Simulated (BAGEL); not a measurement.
**CH4BFO (SMILES BOCF): HF/3-21G (density fitting with qzvpp-jkfit)**

Aim: the vertical electron affinity of CH4BFO at HF/3-21G (density fitting with qzvpp-jkfit), from 2 runs. 

Program for the calculation: BAGEL 1.2.2.

7 further runs of the same task are left out: 4 that didn't finish, 3 set aside as unsound or not needed.

### Step 1. The system as given

The species is CH4BFO (8 atoms), meant as a singlet with charge 0. As SMILES, `BOCF`. The coordinates come from a PBE0-D4/def2-TZVP relaxation. This is one conformer, not always the lowest.

Bond lengths: B1–O2 1.350 Å, O2–C3 1.389 Å, C3–F4 1.363 Å, B1–H5 1.201 Å, B1–H6 1.193 Å, C3–H7 1.095 Å, C3–H8 1.092 Å. Angles: B1–O2–C3 121.3°, O2–C3–F4 108.8°, O2–B1–H5 119.7°, O2–B1–H6 116.8°, O2–C3–H7 111.1°, O2–C3–H8 108.4°, F4–C3–H7 108.1°, F4–C3–H8 108.1°, H5–B1–H6 123.5°, H7–C3–H8 112.2°.

### Step 2. A single-point energy at HF/3-21G (density fitting with qzvpp-jkfit)

hf.json reads:

```json
{ "bagel": [

{
  "title": "molecule",
  "basis": "3-21g",
  "df_basis": "qzvpp-jkfit",
  "angstrom": "true",
  "geometry": [
    { "atom": "B", "xyz": [   -0.895600,    0.807500,    0.575700 ] },
    { "atom": "O", "xyz": [    0.208800,    0.042100,    0.704300 ] },
    { "atom": "C", "xyz": [    0.779100,   -0.589900,   -0.392900 ] },
    { "atom": "F", "xyz": [    0.424800,   -1.906100,   -0.375800 ] },
    { "atom": "H", "xyz": [   -1.369900,    0.988800,   -0.512400 ] },
    { "atom": "H", "xyz": [   -1.341000,    1.283200,    1.575400 ] },
    { "atom": "H", "xyz": [    0.420500,   -0.152600,   -1.330500 ] },
    { "atom": "H", "xyz": [    1.865500,   -0.530000,   -0.299500 ] }
  ]
},
{ "title": "hf" },
{ "title": "print", "file": "orbitals.molden", "orbitals": "true" }

]}
```

Started as:

```
$ BAGEL_NUM_THREADS=1 BAGEL hf.json > hf.out
```

The program printed:

```text
* using 1 threads per process

  ===============================================================
  ===============================================================

  *** Geometry ***

  { "atom" : "B", "xyz" : [     -1.692439,      1.525954,      1.087915 ] },
  { "atom" : "O", "xyz" : [      0.394575,      0.079557,      1.330934 ] },
  { "atom" : "C", "xyz" : [      1.472286,     -1.114749,     -0.742473 ] },
  { "atom" : "F", "xyz" : [      0.802756,     -3.602007,     -0.710159 ] },
  { "atom" : "H", "xyz" : [     -2.588736,      1.868561,     -0.968296 ] },
  { "atom" : "H", "xyz" : [     -2.534123,      2.424897,      2.977075 ] },
  { "atom" : "H", "xyz" : [      0.794630,     -0.288372,     -2.514281 ] },
  { "atom" : "H", "xyz" : [      3.525284,     -1.001555,     -0.565973 ] },

  Number of auxiliary basis functions:      376

  Since a DF basis is specified, we compute 2- and 3-index integrals:
    o Being stored without compression. Storage requirement is 0.006 GB

  Number of basis functions:       44
  Number of electrons      :       32

    * METHOD: MOLECULE                             0.10

  *** RHF ***

  === Nuclear Repulsion ===
   116.9043731700

      * DIIS with orbital gradients will be used.

  === RHF iteration (3-21g) ===
      0       -237.77002365          0.02854658           0.01
      1       -237.86075514          0.01653708           0.01
      2       -237.89193723          0.00190699           0.01
      3       -237.89278045          0.00054932           0.01
      4       -237.89282780          0.00013903           0.01
      5       -237.89283473          0.00002876           0.01
      6       -237.89283504          0.00000567           0.01
      7       -237.89283505          0.00000142           0.01
      8       -237.89283505          0.00000041           0.01
      9       -237.89283505          0.00000014           0.01
     10       -237.89283505          0.00000006           0.01
     11       -237.89283505          0.00000002           0.01
     12       -237.89283505          0.00000000           0.01
    * SCF iteration converged.

    * Permanent dipole moment:
           (   -0.306092,    -0.590994,     0.624658) a.u.

    * METHOD: HF                                   0.26

    * METHOD: PRINT                                0.01

  ===============================================================
```

Run time: 0.52 s. Hardware: 1 thread of Arm Neoverse V1, shared host.

### Step 3. The doublet anion at the same level

input.json reads:

```json
{ "bagel": [

{
  "title": "molecule",
  "basis": "3-21g",
  "df_basis": "qzvpp-jkfit",
  "angstrom": true,
  "geometry": [
    { "atom": "B", "xyz": [   -0.895600,    0.807500,    0.575700 ] },
    { "atom": "O", "xyz": [    0.208800,    0.042100,    0.704300 ] },
    { "atom": "C", "xyz": [    0.779100,   -0.589900,   -0.392900 ] },
    { "atom": "F", "xyz": [    0.424800,   -1.906100,   -0.375800 ] },
    { "atom": "H", "xyz": [   -1.369900,    0.988800,   -0.512400 ] },
    { "atom": "H", "xyz": [   -1.341000,    1.283200,    1.575400 ] },
    { "atom": "H", "xyz": [    0.420500,   -0.152600,   -1.330500 ] },
    { "atom": "H", "xyz": [    1.865500,   -0.530000,   -0.299500 ] }
  ]
},
{
  "title": "uhf",
  "charge": -1,
  "nopen": 1
},
{
  "title": "print",
  "file": "orbitals.molden",
  "orbitals": true
}

]}
```

Started as:

```
$ BAGEL_NUM_THREADS=1 BAGEL input.json > input.out
```

The program printed:

```text
* using 1 threads per process

  ===============================================================
  ===============================================================

  *** Geometry ***

  { "atom" : "B", "xyz" : [     -1.692439,      1.525954,      1.087915 ] },
  { "atom" : "O", "xyz" : [      0.394575,      0.079557,      1.330934 ] },
  { "atom" : "C", "xyz" : [      1.472286,     -1.114749,     -0.742473 ] },
  { "atom" : "F", "xyz" : [      0.802756,     -3.602007,     -0.710159 ] },
  { "atom" : "H", "xyz" : [     -2.588736,      1.868561,     -0.968296 ] },
  { "atom" : "H", "xyz" : [     -2.534123,      2.424897,      2.977075 ] },
  { "atom" : "H", "xyz" : [      0.794630,     -0.288372,     -2.514281 ] },
  { "atom" : "H", "xyz" : [      3.525284,     -1.001555,     -0.565973 ] },

  Number of auxiliary basis functions:      376

  Since a DF basis is specified, we compute 2- and 3-index integrals:
    o Being stored without compression. Storage requirement is 0.006 GB

  Number of basis functions:       44
  Number of electrons      :       32

    * METHOD: MOLECULE                             0.10

  *** Open-shell HF ***

  === Nuclear Repulsion ===
   116.9043731700

      * DIIS with orbital gradients will be used.

  === UHF iteration (3-21g) ===
      0       -237.65001019          0.06069530           0.03
      1       -237.75778133          0.03426030           0.03
      2       -237.78324674          0.02012654           0.03
      3       -237.79533704          0.00123681           0.03
      4       -237.79556973          0.00055870           0.03
      5       -237.79561427          0.00013354           0.03
      6       -237.79562973          0.00004590           0.03
      7       -237.79563286          0.00001010           0.03
      8       -237.79563351          0.00000494           0.03
      9       -237.79563373          0.00000199           0.03
     10       -237.79563377          0.00000073           0.03
     11       -237.79563377          0.00000027           0.03
     12       -237.79563377          0.00000009           0.03
     13       -237.79563377          0.00000004           0.03
     14       -237.79563377          0.00000001           0.03
     15       -237.79563377          0.00000001           0.03
    * SCF iteration converged.

    * S^2 (UHF) is 0.7613

    * Permanent dipole moment:
           (   -1.963364,     1.506193,     1.299453) a.u.

    * METHOD: UHF                                  0.55

    * METHOD: PRINT                                0.01

  ===============================================================
```

Run time: 0.82 s. Hardware: 1 thread of Arm Neoverse V1, shared host.

### Step 4. Outcome

Level: HF/3-21G (density fitting with qzvpp-jkfit).

| quantity | value |
| --- | --- |
| singlet CH4BFO: total energy | -237.89284 Eh |
| singlet CH4BFO: dipole moment | 2.32 D |
| singlet CH4BFO: HOMO energy | -12.71 eV |
| singlet CH4BFO: LUMO energy | 3.43 eV |
| singlet CH4BFO: HOMO–LUMO gap | 16.14 eV |
| doublet anion: total energy | -237.79563 Eh |
| doublet anion: ⟨S²⟩ | 0.761 |
| vertical electron affinity (to the doublet anion) | -2.645 eV |

What this shows: The anion lies 2.64 eV (255 kJ/mol) above the neutral: the electron isn't bound at this level, and such a value depends on the basis. Without diffuse functions anions come out too high. Hartree–Fock misses the correlation that binds many anions.
